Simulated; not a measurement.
# Al2ZnO2 (element-swapped structure): how the settings move a single-point run

Aim: see which settings change the result for Al2ZnO2 (element-swapped structure), by how much, and at what cost.

Program: an electronic-structure code. Level of theory: reference: DFT PBE, plane waves, PAW, scalar-relativistic, no spin polarisation. These are calculated values, not measurements.

## Step 1: The structure to begin with

Symmetry: C2/m, No. 12, monoclinic system. The conventional cell has a = 4.905 Å, b = 2.832 Å, c = 7.971 Å, α = 90.00°, β = 101.84°, γ = 90.00°. Zn (site symmetry 2/m) has 6 O at 1.88 to 1.97 Å as nearest neighbours. O (site symmetry m) is surrounded by 3 Zn at 1.88 to 1.97 Å and 3 Al at 2.41 to 2.46 Å. Al (site symmetry m) is surrounded by 3 O at 2.41 to 2.46 Å and 9 Al at 2.71 to 2.83 Å.

Cell or atoms stand a little off a more symmetric structure (R-3m at a tolerance of 0.3 Å), so results at this geometry aren't those of that ideal crystal.

Coordinates:

```
Zn O Al
1.0
     0.00000    2.83181    0.00000
     2.45244   -1.41591    0.00000
    -0.81747    1.41591   -7.80165
Zn O Al
1 2 2
Direct
  0.00000 0.00000 0.00000
  0.38940 0.65210 0.87330
  0.61060 0.34790 0.12670
  0.79110 0.22333 0.64113
  0.20890 0.77667 0.35887
```

## Step 2: The reference run

input.yaml reads:

```yaml
crystal:
  lattice:
    - [0.0, 2.831814, 0.0]
    - [2.452445, -1.415907, 0.0]
    - [-0.817475, 1.415907, -7.801649]
  atoms:
    - { symbol: Zn, position: [0.0, 0.0, 0.0] }
    - { symbol: O, position: [0.3894, 0.6521, 0.8733] }
    - { symbol: O, position: [0.6106, 0.3479, 0.1267] }
    - { symbol: Al, position: [0.7911, 0.22333, 0.64113] }
    - { symbol: Al, position: [0.2089, 0.77667, 0.35887] }
  symmetry: { tolerance: 0.0003 }
kpoints:
  mp_grid: { grid: [7, 7, 7], shift: [0, 0, 0] }
magnetization:
  spin_polarized: false
scf:
  occupations: { method: gaussian, width: 0.1886 }
hamiltonian:
  pseudopotentials: { kind: paw }
  xc: pbe
basis:
  ecutwfc: 420
output:
  forces: true
  stress: true
  eigenvalues: true
```

Command:

```bash
$ dft run input.yaml --threads 1 --pin off --max-ram 2560MiB --backend cpu --events-out ev --progress --plain --runs-dir out
```

The log of the run:

```text
Warning: RAYON_NUM_THREADS=1 ignored (pool sized by the plan → 1); use --threads N
Engine: dft, x86_64-unknown-linux-gnu
Pseudopotentials: kind: paw
Pseudopotential: Zn, paw, valence charge 12, recommended cutoff 420 eV (normal), Zn.paw
Pseudopotential: O, paw, valence charge 6, recommended cutoff 420 eV (normal), O.paw
Pseudopotential: Al, paw, valence charge 3, recommended cutoff 420 eV (normal), Al.paw
Functional definition: PBE
  parameter kappa = 0.804
  parameter beta = 0.06672455060314922
  exchange = pbe_x(kappa = kappa, mu = beta*pi^2/3)
  correlation = pbe_c(beta = beta)
Crystal: 5 atoms, lattice volume = 54.181 Å³
Basis set: ecut = 420 eV, 1053 PW (Γ), exchange–correlation on 40×40×108 points (8 copies of the dense FFT grid, shifted against one another)
Bands: 20, of which v1, the nominal top of the filled ones, is band 15 counted from 1 (14 counted from 0)
Symmetry: 4 space group operations
Space group: C2/m (ITA 12), of the structure as read, at distance tolerance 1.1e-3 Å
k-points: 100 of 343
Non-local potential: Zn, projectors of the file, l = 0: 2, l = 1: 2, l = 2: 3, l = 3: 1
Non-local potential: O, projectors of the file, l = 0: 2, l = 1: 2, l = 2: 1
Non-local potential: Al, projectors of the file, l = 0: 2, l = 1: 2, l = 2: 1
PAW form: soft (Blöchl's): semilocal exchange-correlation on the pseudo side does not see the compensation charge
PAW one-centre angular grid: Zn, 590 points (default); XC on 64 Gauss nodes
PAW one-centre angular grid: O, 110 points (default); XC on 64 Gauss nodes
PAW one-centre angular grid: Al, 110 points (default); XC on 64 Gauss nodes
Initial density: superposition of atomic densities (neutral atoms: chi_scale 0, normalization atom), corrected by the library's trained network
Initial wavefunctions: pseudopotential atomic-orbital guess
Functional: x = pbe(κ = 0.804, μ = 0.2195149727645171), c = pbe(β = 0.06672455060314922)
SCF iter   1: F=—  HF=-5526.885653 eV  |F-HF|=—  |Δ(HF+E_count)|=         —  Δρ=1.23e-2  dr2=2.21e-1  ethr=1.77e-3  ⟨swp⟩=5.9  Hψ=10121  notcnv=0
preconditioner: auto → none  [metal: Δε(μ)=0.048 eV  Ē_g=11.375 eV  σ=0.189 eV  W_gap=0.14  n_scr=6 (ndim 8)  ℏωp=27.6 eV  f_vac=0.000  D(μ)=1.61/eV (n_scr^D=4)  sad-step TF]
SCF iter   2: F=—  HF=-5526.876987 eV  |F-HF|=—  |Δ(HF+E_count)|=   8.67e-3  Δρ=8.63e-3  dr2=1.45e-1  ethr=7.37e-4  ⟨swp⟩=1.0  Hψ=2800  notcnv=0
SCF iter   3: F=—  HF=-5526.862471 eV  |F-HF|=—  |Δ(HF+E_count)|=   1.45e-2  Δρ=3.95e-3  dr2=5.30e-3  ethr=4.84e-4  ⟨swp⟩=1.6  Hψ=2552  notcnv=0
SCF iter   4: F=—  HF=-5526.859498 eV  |F-HF|=—  |Δ(HF+E_count)|=   2.97e-3  Δρ=7.30e-4  dr2=2.51e-4  ethr=1.77e-5  ⟨swp⟩=2.0  Hψ=3407  notcnv=0
SCF iter   5: F=—  HF=-5526.859559 eV  |F-HF|=—  |Δ(HF+E_count)|=   6.10e-5  Δρ=3.03e-4  dr2=6.50e-5  ethr=8.37e-7  ⟨swp⟩=2.6  Hψ=3451  notcnv=0
SCF iter   6: F=—  HF=-5526.859541 eV  |F-HF|=—  |Δ(HF+E_count)|=   1.76e-5  Δρ=9.60e-5  dr2=1.94e-5  ethr=2.17e-7  ⟨swp⟩=2.8  Hψ=3422  notcnv=0
SCF iter   7: F=—  HF=-5526.859539 eV  |F-HF|=—  |Δ(HF+E_count)|=   2.45e-6  Δρ=1.91e-5  dr2=9.18e-7  ethr=6.45e-8  ⟨swp⟩=1.0  Hψ=1950  notcnv=0
SCF iter   8: F=-5526.859539 eV  HF=-5526.859539 eV  |F-HF|=1.03e-8  |Δ(HF+E_count)|=   1.18e-7  Δρ=2.73e-6  dr2=1.00e-8  ethr=3.33e-10  ⟨swp⟩=5.2  Hψ=8623  notcnv=0
SCF 1 converged in 8 iterations: F = -5526.859539 eV  dr2 = 1.00e-8
SCF converged after 8 iterations
Free energy (F): -5526.859539 eV
Harris-Foulkes:  -5526.859539 eV  (|F-HF|=1.03e-8)
Internal energy: -5526.825253 eV  (E = F + TS)
E sigma→0 (E₀):  -5526.842396 eV
Entropy (-TS):   -0.034286 eV (-6.857 meV/atom)
Fermi energy:    10.010078 eV
--- Per-component energies (eV) ---
  E_band       = 105.275248
  E_kinetic    = 535.566697
  E_local      = -4734.835709  (includes V_loc(G=0)·N_el)
  E_nonlocal   = 736.792666
  E_hartree    = 2174.896297
  E_xc         = -366.827565
  E_vxc        = -302.146514  (∫ρ·V_xc dr)
  E_paw        = -3081.582293  (= ΣΔE_a)
  E_vpaw       = -479.891634  (= ΣTr[D̂ρ^β])
  E_aug_tail   = 0.004498  (compensation charges beyond the density's cutoff)
  E_ewald      = -790.839843
  E_smearing   = -0.034286  (= −TS)
  E_closure    = -0.000000  (closes the sum)
  Σ components = -5526.859539   (vs F -5526.859539, Δ=0.00e0)
--- Forces (eV/Å), atoms counted from 1 ---
  atom   1  Zn     0.00000000     0.00000000     0.00000000
  atom   2  O     -0.42338123    -0.00000000     5.72208351
  atom   3  O      0.42338123     0.00000000    -5.72208351
  atom   4  Al    -0.13342080     0.00000000    -1.72282152
  atom   5  Al     0.13342080    -0.00000000     1.72282152
  max |Σ_I F_I| component: 0.00e0 eV/Å
--- Stress (GPa, compression-positive) ---
       26.479160      -0.000000      -3.575023
       -0.000000      31.741050      -0.000000
       -3.575022      -0.000000       7.200151
  P = ⅓ Tr σ = 21.8068 GPa (218.068 kbar)
--- Band table (eV; the first three rows and the last of 100) ---
  k-point 0: bands = ["-10.4244", "-8.6250", "-0.5626", "2.6169", "2.9834", "3.1778", "3.1925", "4.8099", "4.8652", "6.2204", "7.7761", "8.0923", "9.1528", "9.6328", "9.9638", "11.4130", "16.2274", "18.0291", "21.3704", "21.4111"]
  k-point 1: bands = ["-10.4238", "-8.6266", "-0.5075", "2.1625", "2.9832", "3.1756", "3.6973", "4.8099", "4.8652", "6.2140", "7.7759", "8.0918", "8.8339", "9.6328", "9.9633", "11.7459", "16.0765", "18.0169", "21.3576", "21.4048"]
  k-point 2: bands = ["-10.4224", "-8.6304", "-0.3619", "1.6074", "2.9832", "3.1756", "4.3846", "4.8099", "4.8658", "6.1895", "7.7762", "8.0870", "8.2294", "9.6329", "9.9630", "12.4016", "15.6864", "17.9929", "21.3308", "21.3919"]
  k-point 99: bands = ["-8.9996", "-8.2753", "1.9834", "2.5938", "3.3207", "3.5571", "4.1421", "4.4920", "5.3639", "5.5708", "5.7468", "6.8644", "8.1672", "8.8969", "9.4848", "10.8833", "13.2177", "14.4411", "14.5863", "16.9820"]
```

Wall time 3.2 s (1 thread of an x86-64 CPU, shared host); peak memory 0.41 GiB.

## Step 3: Variant: ecutwfc 600 eV

Edit input.yaml of step 2 so:

```diff
@@ -22,3 +22,3 @@
 basis:
-  ecutwfc: 420
+  ecutwfc: "600 eV"
 output:
@@ -27 +27,5 @@
   eigenvalues: true
+  write_density: true
+  write_potential: true
+  elf: true
+  volumetric_format: npy
```

Command:

```bash
$ dft run input.yaml --threads 1 --pin off --max-ram 2560MiB --backend cpu --events-out ev --progress --plain --runs-dir out
```

The log of the run:

```text
Warning: RAYON_NUM_THREADS=1 ignored (pool sized by the plan → 1); use --threads N
[... 10 set-up lines as earlier in the session ...]
Crystal: 5 atoms, lattice volume = 54.181 Å³
Basis set: ecut = 600 eV, 1813 PW (Γ), exchange–correlation on 48×48×128 points (8 copies of the dense FFT grid, shifted against one another)
Bands: 20, of which v1, the nominal top of the filled ones, is band 15 counted from 1 (14 counted from 0)
[... 2 set-up lines as earlier in the session ...]
k-points: 100 of 343
[... 10 set-up lines as earlier in the session ...]
SCF iter   1: F=—  HF=-5526.905566 eV  |F-HF|=—  |Δ(HF+E_count)|=         —  Δρ=1.27e-2  dr2=2.26e-1  ethr=1.77e-3  ⟨swp⟩=6.0  Hψ=10629  notcnv=0
preconditioner: auto → none  [metal: Δε(μ)=0.048 eV  Ē_g=11.376 eV  σ=0.189 eV  W_gap=0.14  n_scr=6 (ndim 8)  ℏωp=27.6 eV  f_vac=0.000  D(μ)=1.61/eV (n_scr^D=4)  sad-step TF]
SCF iter   2: F=—  HF=-5526.897017 eV  |F-HF|=—  |Δ(HF+E_count)|=   8.55e-3  Δρ=8.93e-3  dr2=1.50e-1  ethr=7.53e-4  ⟨swp⟩=1.0  Hψ=2800  notcnv=0
SCF iter   3: F=—  HF=-5526.882474 eV  |F-HF|=—  |Δ(HF+E_count)|=   1.45e-2  Δρ=4.54e-3  dr2=8.92e-3  ethr=4.99e-4  ⟨swp⟩=2.1  Hψ=3095  notcnv=0
SCF iter   4: F=—  HF=-5526.878694 eV  |F-HF|=—  |Δ(HF+E_count)|=   3.78e-3  Δρ=1.00e-3  dr2=2.24e-4  ethr=2.97e-5  ⟨swp⟩=2.0  Hψ=3279  notcnv=0
SCF iter   5: F=—  HF=-5526.878881 eV  |F-HF|=—  |Δ(HF+E_count)|=   1.88e-4  Δρ=2.75e-4  dr2=5.63e-5  ethr=7.47e-7  ⟨swp⟩=2.3  Hψ=3817  notcnv=0
SCF iter   6: F=—  HF=-5526.878904 eV  |F-HF|=—  |Δ(HF+E_count)|=   2.21e-5  Δρ=1.49e-4  dr2=3.92e-5  ethr=1.88e-7  ⟨swp⟩=2.0  Hψ=3149  notcnv=0
SCF iter   7: F=—  HF=-5526.878899 eV  |F-HF|=—  |Δ(HF+E_count)|=   4.29e-6  Δρ=4.25e-5  dr2=3.16e-6  ethr=1.31e-7  ⟨swp⟩=1.0  Hψ=1949  notcnv=0
SCF iter   8: F=-5526.878899 eV  HF=-5526.878899 eV  |F-HF|=2.40e-8  |Δ(HF+E_count)|=   2.67e-7  Δρ=6.72e-6  dr2=2.93e-8  ethr=3.33e-10  ⟨swp⟩=10.1  Hψ=15537  notcnv=0
SCF 1 converged in 8 iterations: F = -5526.878899 eV  dr2 = 2.93e-8
SCF converged after 8 iterations
Free energy (F): -5526.878899 eV
Harris-Foulkes:  -5526.878899 eV  (|F-HF|=2.40e-8)
Internal energy: -5526.844639 eV  (E = F + TS)
E sigma→0 (E₀):  -5526.861769 eV
Entropy (-TS):   -0.034260 eV (-6.852 meV/atom)
Fermi energy:    10.008705 eV
--- Per-component energies (eV) ---
  E_band       = 105.235421
  E_kinetic    = 535.135146
  E_local      = -4735.317199  (includes V_loc(G=0)·N_el)
  E_nonlocal   = 737.706860
  E_hartree    = 2175.338329
  E_xc         = -366.718562
  E_vxc        = -302.000379  (∫ρ·V_xc dr)
  E_paw        = -3082.150589  (= ΣΔE_a)
  E_vpaw       = -480.954023  (= ΣTr[D̂ρ^β])
  E_aug_tail   = 0.001218  (compensation charges beyond the density's cutoff)
  E_ewald      = -790.839843
  E_smearing   = -0.034260  (= −TS)
  E_closure    = 0.000000  (closes the sum)
  Σ components = -5526.878899   (vs F -5526.878899, Δ=0.00e0)
--- Forces (eV/Å), atoms counted from 1 ---
  atom   1  Zn     0.00000000     0.00000000     0.00000000
  atom   2  O     -0.42563058    -0.00000000     5.72407108
  atom   3  O      0.42563058     0.00000000    -5.72407108
  atom   4  Al    -0.13340352     0.00000000    -1.72347615
  atom   5  Al     0.13340352    -0.00000000     1.72347615
  max |Σ_I F_I| component: 2.22e-16 eV/Å
--- Stress (GPa, compression-positive) ---
       26.489229      -0.000000      -3.586823
       -0.000000      31.763744      -0.000000
       -3.586822      -0.000000       7.210710
  P = ⅓ Tr σ = 21.8212 GPa (218.212 kbar)
--- Band table (eV; the first three rows and the last of 100) ---
  k-point 0: bands = ["-10.4236", "-8.6242", "-0.5637", "2.6157", "2.9810", "3.1751", "3.1917", "4.8068", "4.8621", "6.2181", "7.7760", "8.0923", "9.1522", "9.6304", "9.9616", "11.4126", "16.2269", "18.0295", "21.3688", "21.4095"]
  k-point 1: bands = ["-10.4230", "-8.6259", "-0.5086", "2.1614", "2.9810", "3.1732", "3.6962", "4.8068", "4.8622", "6.2119", "7.7761", "8.0920", "8.8335", "9.6309", "9.9615", "11.7455", "16.0762", "18.0171", "21.3561", "21.4033"]
  k-point 2: bands = ["-10.4216", "-8.6296", "-0.3630", "1.6063", "2.9810", "3.1731", "4.3832", "4.8068", "4.8628", "6.1878", "7.7763", "8.0871", "8.2291", "9.6309", "9.9611", "12.4014", "15.6865", "17.9927", "21.3293", "21.3904"]
  k-point 99: bands = ["-8.9987", "-8.2746", "1.9821", "2.5927", "3.3194", "3.5549", "4.1405", "4.4899", "5.3615", "5.5684", "5.7456", "6.8630", "8.1655", "8.8952", "9.4835", "10.8823", "13.2165", "14.4401", "14.5852", "16.9808"]
```

Run time: 6.1 s. Hardware: 1 thread of an x86-64 CPU, shared host; peak memory 0.47 GiB.

Changing the cutoff moves the energy by -3.9 meV/atom. More plane waves (600 against 420 eV) lower the energy, so the reference carries about that much basis error.

## Step 4: Variant: mp_grid.grid [9, 9, 9], xc revpbe, dispersion d3bj

Edit input.yaml of step 2 so:

```diff
@@ -13,3 +13,3 @@
 kpoints:
-  mp_grid: { grid: [7, 7, 7], shift: [0, 0, 0] }
+  mp_grid: { grid: [9, 9, 9], shift: [0, 0, 0] }
 magnetization:
@@ -20,3 +20,4 @@
   pseudopotentials: { kind: paw }
-  xc: pbe
+  xc: revpbe
+  dispersion: d3bj
 basis:
```

Command:

```bash
$ dft run input.yaml --threads 1 --pin off --max-ram 2560MiB --backend cpu --events-out ev --progress --plain --runs-dir out
```

The log of the run:

```text
Warning: RAYON_NUM_THREADS=1 ignored (pool sized by the plan → 1); use --threads N
[... 5 set-up lines as earlier in the session ...]
Functional definition: revPBE
  parameter kappa = 1.245
[... 3 set-up lines as earlier in the session ...]
Crystal: 5 atoms, lattice volume = 54.181 Å³
Basis set: ecut = 420 eV, 1053 PW (Γ), exchange–correlation on 40×40×108 points (8 copies of the dense FFT grid, shifted against one another)
Bands: 20, of which v1, the nominal top of the filled ones, is band 15 counted from 1 (14 counted from 0)
[... 2 set-up lines as earlier in the session ...]
k-points: 205 of 729
[... 4 set-up lines as earlier in the session ...]
PAW frozen core: Zn, regenerated for the run's functional, and the local potential with it (the file was generated under x = pbe(κ = 0.804, μ = 0.2195149727645171), c = pbe(β = 0.06672455060314922))
PAW frozen core: O, regenerated for the run's functional, and the local potential with it (the file was generated under x = pbe(κ = 0.804, μ = 0.2195149727645171), c = pbe(β = 0.06672455060314922))
PAW frozen core: Al, regenerated for the run's functional, and the local potential with it (the file was generated under x = pbe(κ = 0.804, μ = 0.2195149727645171), c = pbe(β = 0.06672455060314922))
[... 5 set-up lines as earlier in the session ...]
Functional: x = revpbe(κ = 1.245, μ = 0.2195149727645171), c = pbe(β = 0.06672455060314922)
SCF iter   1: F=—  HF=-5540.111733 eV  |F-HF|=—  |Δ(HF+E_count)|=         —  Δρ=1.80e-2  dr2=4.59e-1  ethr=1.77e-3  ⟨swp⟩=5.8  Hψ=20512  notcnv=0
preconditioner: auto → none  [metal: Δε(μ)=0.045 eV  Ē_g=11.431 eV  σ=0.189 eV  W_gap=0.13  n_scr=6 (ndim 8)  ℏωp=27.6 eV  f_vac=0.000  D(μ)=0.66/eV (n_scr^D=2)  sad-step TF]
SCF iter   2: F=—  HF=-5540.090310 eV  |F-HF|=—  |Δ(HF+E_count)|=   2.14e-2  Δρ=1.21e-2  dr2=2.99e-1  ethr=1.53e-3  ⟨swp⟩=1.0  Hψ=5741  notcnv=0
SCF iter   3: F=—  HF=-5540.055728 eV  |F-HF|=—  |Δ(HF+E_count)|=   3.46e-2  Δρ=4.92e-3  dr2=1.53e-2  ethr=9.96e-4  ⟨swp⟩=2.6  Hψ=6359  notcnv=0
SCF iter   4: F=—  HF=-5540.050160 eV  |F-HF|=—  |Δ(HF+E_count)|=   5.57e-3  Δρ=1.05e-3  dr2=9.15e-4  ethr=5.09e-5  ⟨swp⟩=2.0  Hψ=7832  notcnv=0  defer=2
SCF iter   5: F=—  HF=-5540.050147 eV  |F-HF|=—  |Δ(HF+E_count)|=   1.35e-5  Δρ=3.97e-4  dr2=1.06e-4  ethr=3.05e-6  ⟨swp⟩=1.4  Hψ=4313  notcnv=0  defer=2
SCF iter   6: F=—  HF=-5540.050144 eV  |F-HF|=—  |Δ(HF+E_count)|=   2.60e-6  Δρ=6.98e-5  dr2=8.98e-6  ethr=3.52e-7  ⟨swp⟩=2.7  Hψ=6896  notcnv=0  defer=2
SCF iter   7: F=—  HF=-5540.050135 eV  |F-HF|=—  |Δ(HF+E_count)|=   9.09e-6  Δρ=1.61e-5  dr2=6.70e-7  ethr=2.99e-8  ⟨swp⟩=2.1  Hψ=5736  notcnv=0  defer=23
SCF iter   8: F=-5540.050135 eV  HF=-5540.050135 eV  |F-HF|=2.62e-9  |Δ(HF+E_count)|=   8.22e-8  Δρ=3.79e-6  dr2=6.18e-9  ethr=3.33e-10  ⟨swp⟩=6.7  Hψ=17335  notcnv=0
SCF 1 converged in 8 iterations: F = -5540.050135 eV  dr2 = 6.18e-9
SCF converged after 8 iterations
Free energy (F): -5540.050135 eV
Harris-Foulkes:  -5540.050135 eV  (|F-HF|=2.62e-9)
Internal energy: -5540.026533 eV  (E = F + TS)
E sigma→0 (E₀):  -5540.038334 eV
Entropy (-TS):   -0.023602 eV (-4.720 meV/atom)
Fermi energy:    10.267360 eV
--- Per-component energies (eV) ---
  E_band       = 110.506685
  E_kinetic    = 536.034529
  E_local      = -4736.899029  (includes V_loc(G=0)·N_el)
  E_nonlocal   = 735.402904
  E_hartree    = 2178.328117
  E_xc         = -367.645883
  E_vxc        = -301.895941  (∫ρ·V_xc dr)
  E_paw        = -3091.519743  (= ΣΔE_a)
  E_vpaw       = -478.800423  (= ΣTr[D̂ρ^β])
  E_aug_tail   = 0.004466  (compensation charges beyond the density's cutoff)
  E_ewald      = -790.839843
  E_disp       = -2.775478  (pairwise vdW)
  E_core_change = -0.116573  (= ΣΔE_core)
  E_smearing   = -0.023602  (= −TS)
  E_closure    = -0.000000  (closes the sum)
  Σ components = -5540.050135   (vs F -5540.050135, Δ=0.00e0)
--- Forces (eV/Å), atoms counted from 1 ---
  atom   1  Zn     0.00000000     0.00000000     0.00000000
  atom   2  O     -0.46824552    -0.00000000     5.95545757
  atom   3  O      0.46824552     0.00000000    -5.95545757
  atom   4  Al    -0.13046270     0.00000000    -2.13245503
  atom   5  Al     0.13046270    -0.00000000     2.13245503
  max |Σ_I F_I| component: 8.88e-16 eV/Å
--- Stress (GPa, compression-positive) ---
       20.891254      -0.000000      -3.819537
       -0.000000      26.384406      -0.000000
       -3.819537      -0.000000       2.988284
  P = ⅓ Tr σ = 16.7546 GPa (167.546 kbar)
--- Band table (eV; the first three rows and the last of 205) ---
  k-point 0: bands = ["-10.2833", "-8.5082", "-0.5435", "2.7808", "3.2324", "3.2883", "3.4207", "5.0710", "5.1283", "6.4376", "7.9711", "8.2800", "9.2865", "9.8379", "10.1777", "11.5343", "16.4142", "18.2131", "21.4094", "21.4494"]
  k-point 1: bands = ["-10.2829", "-8.5093", "-0.5118", "2.4397", "3.2324", "3.4183", "3.6656", "5.0710", "5.1283", "6.4305", "7.9711", "8.2797", "9.0815", "9.8381", "10.1776", "11.7490", "16.3192", "18.2062", "21.4025", "21.4462"]
  k-point 2: bands = ["-10.2819", "-8.5120", "-0.4238", "1.9850", "3.2322", "3.4186", "4.2183", "5.0709", "5.1284", "6.4052", "7.9711", "8.2783", "8.6359", "9.8380", "10.1771", "12.2267", "16.0581", "18.1905", "21.3858", "21.4384"]
  k-point 204: bands = ["-8.8365", "-8.1433", "2.2252", "2.8590", "3.5851", "3.8302", "4.2189", "4.5456", "5.6121", "5.8128", "5.8959", "7.3357", "7.8575", "9.0708", "9.8165", "11.5752", "11.9064", "14.5985", "15.3531", "15.6377"]
```

Wall time 6.1 s (1 thread of an x86-64 CPU, shared host); peak memory 0.5 GiB.

Total energies don't compare across a change of functional; the pressure goes from 21.8 to 16.8 GPa and the largest force goes from 5.74 to 5.97 eV/Å. The k-point mesh and dispersion term changed too. Cost: 6.1 s against 3.2 s.

(Continued in part 2 of 2.)
